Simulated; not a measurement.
# TiAl2C2: what a guessed cell relaxes into

Where does this trial cell of TiAl2C2 go when cell and atoms are let free?

Method: DFT PBE, scalar-relativistic, plane waves, PAW.

## (1) The starting structure

Symmetry: I4/mmm, No. 139, tetragonal system. Conventional cell: a = 3.905 Å, b = 3.905 Å, c = 9.318 Å, α = 90.00°, β = 90.00°, γ = 90.00°. Around Ti (site symmetry 4/mmm) lie 8 Al at 3.00 Å and 8 C at 3.04 Å. Al (site symmetry 4mm) has 4 C at 2.27 Å and 1 Al at 2.33 Å in its first shell of neighbours. 

Coordinates:

```cif
data_structure
_symmetry_space_group_name_H-M 'I4/mmm'
_symmetry_Int_Tables_number 139
_cell_length_a 3.9052
_cell_length_b 3.9052
_cell_length_c 9.3176
_cell_angle_alpha 90.000
_cell_angle_beta 90.000
_cell_angle_gamma 90.000
_cell_volume 142.10
loop_
_atom_site_label
_atom_site_type_symbol
_atom_site_symmetry_multiplicity
_atom_site_Wyckoff_symbol
_atom_site_fract_x
_atom_site_fract_y
_atom_site_fract_z
_atom_site_occupancy
Ti1 Ti 2 a 0.00000 0.00000 0.00000 1
Al1 Al 4 e 0.00000 0.00000 0.37500 1
C1 C 4 d 0.00000 0.50000 0.25000 1
```

A structure generator made this guess: species swapped into a database cell of YSi2Pd2 (I4/mmm, No. 139), with Ti on the Y sites, Al on the Si sites and C on the Pd sites. Lengths come from tabulated atomic sizes and are only a guess.

## (2) A first look at the guess

input.yaml reads:

```yaml
crystal:
  lattice:
    - [-1.95259883, 1.95259883, 4.65878248]
    - [1.95259883, -1.95259883, 4.65878248]
    - [1.95259883, 1.95259883, -4.65878248]
  atoms:
    - { symbol: Ti, position: [0.0, 0.0, 0.0] }
    - { symbol: Al, position: [0.375, 0.375, 0.0] }
    - { symbol: Al, position: [0.625, 0.625, 0.0] }
    - { symbol: C, position: [0.75, 0.25, 0.5] }
    - { symbol: C, position: [0.25, 0.75, 0.5] }
basis:
  ecutwfc: 420
kpoints:
  mp_grid: { grid: [6, 6, 6] }
hamiltonian:
  xc: pbe
scf:
  occupations: { method: gaussian, width: 0.1 }
  lower_state_search: "off"
output:
  forces: true
  stress: true
  eigenvalues: true
```

Run with:

```console
$ dft run input.yaml --threads 1 --pin off --max-ram 2560MiB --backend cpu --events-out ev --progress --plain --runs-dir out
```

Log, shortened:

```text
[...]
SCF converged after 6 iterations
Free energy (F): -4071.174961 eV
[...]
E sigma→0 (E₀):  -4071.163353 eV
Entropy (-TS):   -0.023216 eV (-4.643 meV/atom)
Fermi energy:    8.560399 eV
[...]
--- Forces (eV/Å), atoms counted from 1 ---
  atom   1  Ti     0.00000000     0.00000000    -0.00000000
  atom   2  Al     0.00000000     0.00000000    -3.74244424
  atom   3  Al    -0.00000000    -0.00000000     3.74244424
  atom   4  C      0.00000000     0.00000000    -0.00000000
  atom   5  C     -0.00000000     0.00000000     0.00000000
[...]
--- Stress (GPa, compression-positive) ---
      -16.981863       0.000000      -0.000000
        0.000000     -16.981863       0.000000
       -0.000000       0.000000     -14.873792
  P = ⅓ Tr σ = -16.2792 GPa (-162.792 kbar)
--- Band table (eV; the first three rows and the last of 30) ---
  k-point 0: bands = ["-49.1683", "-25.5755", "-25.3210", "-25.3210", "-4.2269", "0.8332", "3.1639", "3.7642", "4.6156", "4.6156", "6.3627", "8.9418", "9.2215", "9.2215", "9.5678", "9.6407", "9.6407", "10.2904"]
[...]
```

Run time: 2.8 s. Hardware: 1 thread of Arm Neoverse V1, shared host; peak memory 0.36 GiB.

The probe gives pressure -16.3 GPa, largest force 3.74 eV/Å, gap on this mesh none (metal). A cheap, loose relaxation comes first.

(Part 1 of 3 ends here.)
